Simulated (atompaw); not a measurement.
# A PAW (atompaw) potential for osmium, from input to tests

Do these settings give a usable potential? It is generated, then checked for scattering, ghosts and hardness.

Program: atompaw 4.2.0.5. Reference atom: LDA (PW92), scalar-relativistic, spherical and spin-unpolarised. All values are calculated.

### 1 The design

The settings as typed:

| Quantity | Value |
| --- | --- |
| element | osmium (Os, Z = 76) |
| type | PAW |
| frozen core | [Kr] 4d10 |
| valence charge | 30 |
| reference configuration | 4f14 5s2 5p6 5d6 6s2 6p0 |
| partial waves | 5s (bound): rc 1.65 bohr; 6s (bound): rc 2.55 bohr; 5p (bound): rc 1.45 bohr; 6p (bound, empty): rc 1.95 bohr; 5d (bound): rc 2.55 bohr; 5d channel at 0.2 Ry: rc 2.55 bohr; 4f (bound): rc 0.85 bohr; 4f channel at -2.85 Ry: rc 0.85 bohr |
| local potential | troulliermartins scheme with l = 4 at -0.5 Ry, radius 2.20 bohr |
| core correction | smooth core density matched at 2.15 bohr |
| augmentation charge | sinc compensation charge, radius 2.45 bohr; PAW radius 2.55 bohr; waves and projectors: custom polynom vanderbiltortho |

The outer shells as boxes (Hund's rule for the drawing; the calculation is spin-unpolarised):

```
[Kr] core
4d [↑↓][↑↓][↑↓][↑↓][↑↓]
4f [↑↓][↑↓][↑↓][↑↓][↑↓][↑↓][↑↓]
5s [↑↓]
5p [↑↓][↑↓][↑↓]
5d [↑↓][↑ ][↑ ][↑ ][↑ ]
6s [↑↓]
6p [  ][  ][  ]
```

An earlier all-electron run gives the scale for the radii.

All-electron outer shells of the reference configuration (LDA (PW92), scalar-relativistic, ld1.x):

| shell | level (eV) | outermost node (bohr) | outermost maximum (bohr) |
| --- | --- | --- | --- |
| 4p | -470.97 | 0.23 | 0.42 |
| 4d | -272.72 | 0.21 | 0.44 |
| 5s | -91.84 | 0.51 | 0.91 |
| 4f | -52.29 | – | 0.40 |
| 5p | -51.05 | 0.55 | 1.03 |
| 5d | -6.46 | 0.60 | 1.36 |
| 6s | -6.38 | 1.20 | 2.48 |
| 6p | -1.39 | 1.43 | 3.51 |

### 2 Generation

Os.input

```
Os 76
LDA-PW scalarrelativistic loggrid 2001 logderivrange -9 5 351
6 6 5 4 0 0
6 1 0
5 2 6
0 0 0
c
c
c
c
v
v
c
c
c
v
v
c
c
v
v
3
2.55 2.45 2.20 2.15
n
n
y
0.2
n
y
-2.85
n
custom polynom vanderbiltortho sinc
4 -0.5 troulliermartins
1.65
2.55
1.45
1.95
2.55
2.55
0.85
0.85
PWSCFOUT
UPFDX 0.0125d0 UPFXMIN -7.d0 UPFZMESH 76.d0
END
```

Run with:

```sh
$ atompaw < Os.input > Os.log
```

The output, the file Os (summary file):

```text
 Completed calculations for Os (AE)

 Exchange-correlation type: LDA, Perdew-Wang correlation

 Radial integration grid is logarithmic 
 r0 =   9.0108695E-05 h =   6.8482608E-03   n =      2001 rmax =   8.0000000E+01

 Scalar relativistic calculation

 AEatom converged in  36 iterations
   nz     =  76.00
   delta  =       1.301267352641E-15

 All Electron Orbital energies:         
  n  l      occupancy      energy
  1  0      2.0000000E+00 -5.4256578E+03
  2  0      2.0000000E+00 -9.4501981E+02
  3  0      2.0000000E+00 -2.1988731E+02
  4  0      2.0000000E+00 -4.6353821E+01
  5  0      2.0000000E+00 -6.7499472E+00
  6  0      2.0000000E+00 -4.6884394E-01
  2  1      6.0000000E+00 -8.2314079E+02
  3  1      6.0000000E+00 -1.8410912E+02
  4  1      6.0000000E+00 -3.4615247E+01
  5  1      6.0000000E+00 -3.7524475E+00
  6  1      0.0000000E+00 -1.0236989E-01
  3  2      1.0000000E+01 -1.4408715E+02
  4  2      1.0000000E+01 -2.0044654E+01
  5  2      6.0000000E+00 -4.7492086E-01
  4  3      1.4000000E+01 -3.8436280E+00

 Total energy
   Total                    :   -34488.03371463559597

 ---
 Completed calculations for Os (SC)

 Exchange-correlation type: LDA, Perdew-Wang correlation

 Radial integration grid is logarithmic 
 r0 =   9.0108695E-05 h =   6.8482608E-03   n =      2001 rmax =   8.0000000E+01

 Scalar relativistic calculation

 SCatom converged in   4 iterations
   nz     =  76.00
   delta  =       3.829006811427E-15

 Valence Electron Orbital energies:         
  n  l      occupancy      energy
   5  0      2.0000000E+00 -6.7499472E+00
   6  0      2.0000000E+00 -4.6884394E-01
   5  1      6.0000000E+00 -3.7524475E+00
   6  1      0.0000000E+00 -1.0236989E-01
   5  2      6.0000000E+00 -4.7492086E-01
   4  3      1.4000000E+01 -3.8436280E+00

 Total energy
   Total                    :   -34488.03371474774031
   Valence                  :    -1463.33227543994326

 PAW parameters: 
       lmax =            3
         rc =    2.5531228887099302     
        irc =         1498
   rc_shape =    2.4503386187900049     
    rc_vloc =    2.2111181458640043     
    rc_core =    2.1513685206104878     
   Vloc: Norm-conserving Troullier-Martins with l= 4;e=  -5.0000E-01
   Projector type: polynomial pseudization + Vanderbilt ortho.
   Sinc^2 compensation charge shape zeroed at   2.4503E+00

 Number of basis functions     8
 No.   n  nodes  l      Energy         Cp coeff         Occ
  1    5    4    0   -0.6749947E+01  0.2193354E+01  0.2000000E+01
  2    6    5    0   -0.4688439E+00  0.2304091E+01  0.2000000E+01
  3    5    3    1   -0.3752448E+01 -0.5970081E+00  0.6000000E+01
  4    6    4    1   -0.1023699E+00  0.3423194E+02  0.0000000E+00
  5    5    2    2   -0.4749209E+00 -0.1462577E+02  0.6000000E+01
  6  999    3    2    0.2000000E+00 -0.2912607E+00  0.0000000E+00
  7    4    0    3   -0.3843628E+01 -0.5772315E+02  0.1400000E+02
  8  999    1    3   -0.2850000E+01 -0.5420182E+04  0.0000000E+00

 Eigenvalues of overlap operator (in the basis of projectors):
    1        1.02693126E-01
    2        2.69981166E-01
    3        6.88925743E-01
    4        2.54544345E+00
    5        5.17353355E+01
    6        4.23038785E+02
    7        9.13522450E+02
    8        6.15712418E+06

 Orbital leakage outside PAW augmentation regions
   orb  is_core?  %out_of_sphere
   1 0    T           0.00
   2 0    T           0.00
   3 0    T           0.00
   4 0    T           0.00
   5 0    F           0.06
   6 0    F          60.82
   2 1    T           0.00
   3 1    T           0.00
   4 1    T           0.00
   5 1    F           0.54
   6 1    F          89.21
   3 2    T           0.00
   4 2    T           0.00
   5 2    F          15.92
   4 3    F           0.01

 Summary of PAW energies
   Total valence energy     :  -1463.33226470453428
   Smooth energy            :    122.68037729067521
   One center               :  -1586.01264199520938
   Smooth kinetic           :    284.50570244884671
   Vloc energy              :   -135.69521548175283
   Smooth exch-corr         :    -35.26736240730673
   One-center xc            :   -621.41199524413400
```

It took 9.4 s on 1 thread of AMD EPYC 9R45, shared host.

All-electron and pseudo partial waves u(r) = r·R(r), from the program's wave files:

| r (bohr) | 6s AE | 6s PS | 6p AE | 6p PS |
| --- | --- | --- | --- | --- |
| 0.098 | -0.0538 | 0.0054 | -0.0447 | -0.0036 |
| 0.196 | -0.0560 | 0.0117 | -0.0366 | -0.0141 |
| 0.294 | 0.1692 | 0.0199 | 0.0945 | -0.0303 |
| 0.392 | 0.1667 | 0.0307 | 0.1153 | -0.0505 |
| 0.490 | 0.0102 | 0.0448 | 0.0451 | -0.0726 |
| 0.588 | -0.1593 | 0.0627 | -0.0504 | -0.0941 |
| 0.687 | -0.2725 | 0.0852 | -0.1319 | -0.1126 |
| 0.785 | -0.3123 | 0.1118 | -0.1827 | -0.1252 |
| 0.883 | -0.2905 | 0.1429 | -0.2027 | -0.1303 |
| 0.981 | -0.2251 | 0.1781 | -0.1966 | -0.1263 |
| 1.079 | -0.1333 | 0.2169 | -0.1710 | -0.1126 |
| 1.177 | -0.0292 | 0.2588 | -0.1321 | -0.0893 |
| 1.275 | 0.0773 | 0.3030 | -0.0849 | -0.0571 |
| 1.373 | 0.1796 | 0.3484 | -0.0334 | -0.0175 |
| 1.471 | 0.2735 | 0.3940 | 0.0195 | 0.0272 |
| 1.569 | 0.3570 | 0.4387 | 0.0719 | 0.0748 |
| 1.667 | 0.4290 | 0.4814 | 0.1223 | 0.1231 |
| 1.765 | 0.4897 | 0.5211 | 0.1698 | 0.1700 |
| 1.863 | 0.5394 | 0.5567 | 0.2141 | 0.2141 |
| 1.962 | 0.5793 | 0.5879 | 0.2551 | 0.2551 |
| 2.060 | 0.6096 | 0.6133 | 0.2920 | 0.2920 |
| 2.158 | 0.6317 | 0.6330 | 0.3253 | 0.3253 |
| 2.256 | 0.6465 | 0.6469 | 0.3552 | 0.3552 |
| 2.354 | 0.6551 | 0.6551 | 0.3816 | 0.3816 |
| 2.452 | 0.6582 | 0.6582 | 0.4049 | 0.4049 |
| 2.550 | 0.6567 | 0.6567 | 0.4251 | 0.4251 |

### 3 Logarithmic derivatives

Taken from the files of the generation run. The phase is arctan(r·u′/u) with u = r·R, unwrapped, with energies in Ry. A pole is an energy at which the radial function vanishes at the test radius. The pseudo phase is shifted by a multiple of π to meet the all-electron one at the reference energy. Levels narrower than the energy grid can be missing from the poles. The last column is the largest difference on the grid between −1 and +1 Ry.

| channel | radius (bohr) | reference (Ry) | poles AE | poles PS | window around the reference with phases within 0.05 rad (Ry) | largest difference near zero (rad) |
| --- | --- | --- | --- | --- | --- | --- |
| s | 2.55 | -0.47 | -6.72, 2.04 | -6.72, 1.81 | below 2.6 | 0.010 |
| p | 2.55 | -0.10 | -3.68, 3.82 | -3.68, 3.79 | the whole range | 0.001 |
| d | 2.55 | -0.47 | 0.05 | 0.05 | the whole range | 0.000 |
| f | 2.55 | -3.84 | -3.86, 3.85 | -3.86, 3.84 | the whole range | 0.001 |

Phases (rad) along the scan:

| E (Ry) | s AE | s PS | d AE | d PS |
| --- | --- | --- | --- | --- |
| -9.00 | 1.430 | 1.429 | 1.439 | 1.439 |
| -8.52 | 1.425 | 1.424 | 1.435 | 1.435 |
| -8.04 | 1.419 | 1.418 | 1.431 | 1.431 |
| -7.56 | 1.411 | 1.411 | 1.427 | 1.427 |
| -7.08 | 1.396 | 1.396 | 1.422 | 1.422 |
| -6.60 | -1.710 | -1.711 | 1.416 | 1.416 |
| -6.12 | -1.739 | -1.740 | 1.410 | 1.410 |
| -5.64 | -1.751 | -1.752 | 1.403 | 1.403 |
| -5.16 | -1.763 | -1.764 | 1.395 | 1.395 |
| -4.68 | -1.777 | -1.778 | 1.385 | 1.385 |
| -4.20 | -1.793 | -1.794 | 1.374 | 1.374 |
| -3.72 | -1.813 | -1.814 | 1.360 | 1.360 |
| -3.24 | -1.839 | -1.841 | 1.342 | 1.342 |
| -2.76 | -1.875 | -1.877 | 1.318 | 1.318 |
| -2.28 | -1.928 | -1.930 | 1.283 | 1.284 |
| -1.80 | -2.013 | -2.016 | 1.226 | 1.226 |
| -1.32 | -2.178 | -2.180 | 1.101 | 1.101 |
| -0.84 | -2.581 | -2.583 | 0.556 | 0.556 |
| -0.36 | -3.530 | -3.530 | -1.257 | -1.257 |
| 0.12 | -4.213 | -4.218 | -1.597 | -1.597 |
| 0.60 | -4.469 | -4.477 | -1.718 | -1.718 |
| 1.08 | -4.590 | -4.602 | -1.808 | -1.808 |
| 1.56 | -4.662 | -4.680 | -1.911 | -1.911 |
| 2.04 | -4.712 | -4.740 | -2.076 | -2.073 |
| 2.52 | -4.753 | -4.796 | -2.430 | -2.418 |
| 3.00 | -4.789 | -4.862 | -3.266 | -3.229 |
| 3.48 | -4.826 | -4.969 | -4.032 | -4.005 |
| 3.96 | -4.866 | -5.243 | -4.342 | -4.325 |
| 4.44 | -4.917 | -6.573 | -4.483 | -4.471 |
| 4.92 | -4.988 | -7.483 | -4.564 | -4.553 |

### 4 Plane-wave convergence, by spherical Bessel functions

A separate test, outside the generator: the pseudo-atom's Hamiltonian at the reference potential is diagonalised in spherical Bessel functions j_l(qr) that vanish at 20 bohr, with q² up to the cutoff.

All-electron valence levels (Ry): 5s -6.7499, 6s -0.4688, 5p -3.7524, 6p -0.1024, 5d -0.4749, 4f -3.8436. The lowest levels of each channel (Ry) by cutoff; the last column sums, over occupied levels, occupation times the distance from the level at 400 Ry. A positive value at high cutoff is not a bound level.

| cutoff (Ry) | s #1 | s #2 | p #1 | p #2 | d #1 | f #1 | Σ f·Δε (mRy) |
| --- | --- | --- | --- | --- | --- | --- | --- |
| 8 | -5.9920 | -0.4683 | -1.0774 | -0.0157 | -0.3651 | 0.1137 | 73620.2 |
| 25 | -6.7486 | -0.4688 | -3.7443 | -0.1022 | -0.4747 | 0.1137 | 55447.5 |
| 50 | -6.7499 | -0.4688 | -3.7521 | -0.1023 | -0.4749 | 0.1137 | 55396.2 |
| 100 | -6.7500 | -0.4688 | -3.7524 | -0.1024 | -0.4749 | -2.8807 | 13473.0 |
| 180 | -6.7500 | -0.4688 | -3.7525 | -0.1024 | -0.4749 | -3.8251 | 251.3 |
| 400 | -6.7500 | -0.4688 | -3.7525 | -0.1024 | -0.4749 | -3.8430 | 0.0 |

The sum stays within 10 mRy only somewhere over 300 Ry and within 1 mRy only somewhere over 300 Ry. The sum leaves out empty levels, which can need more. Ghost test: no level below the all-electron spectrum of its channel (s, p, d, f tested).

### 5 What came out

| quantity | value |
| --- | --- |
| cutoffs for 10 and 1 mRy, occupied levels | over 300 Ry and over 300 Ry |
| bound ghosts | none found |
| largest phase difference near zero energy, channels read | 0.010 rad |
| lowest eigenvalue of the overlap (Bessel basis) | 0.386 (s) |
| share of valence orbitals outside the PAW sphere | 5s 0 %, 6s 61 %, 5p 1 %, 6p 89 %, 5d 16 %, 4f 0 % |
| UPF file | written |

What this shows: By its cutoff, over 300 Ry for the looser tolerance, it is very hard. The slowest occupied level is 4f: taken alone it needs 300 Ry to come within 1 mRy, against 35 Ry for 5p. It is free of bound ghosts as far as tested. Near zero energy the phases of the channels with partial waves agree within 0.010 rad.
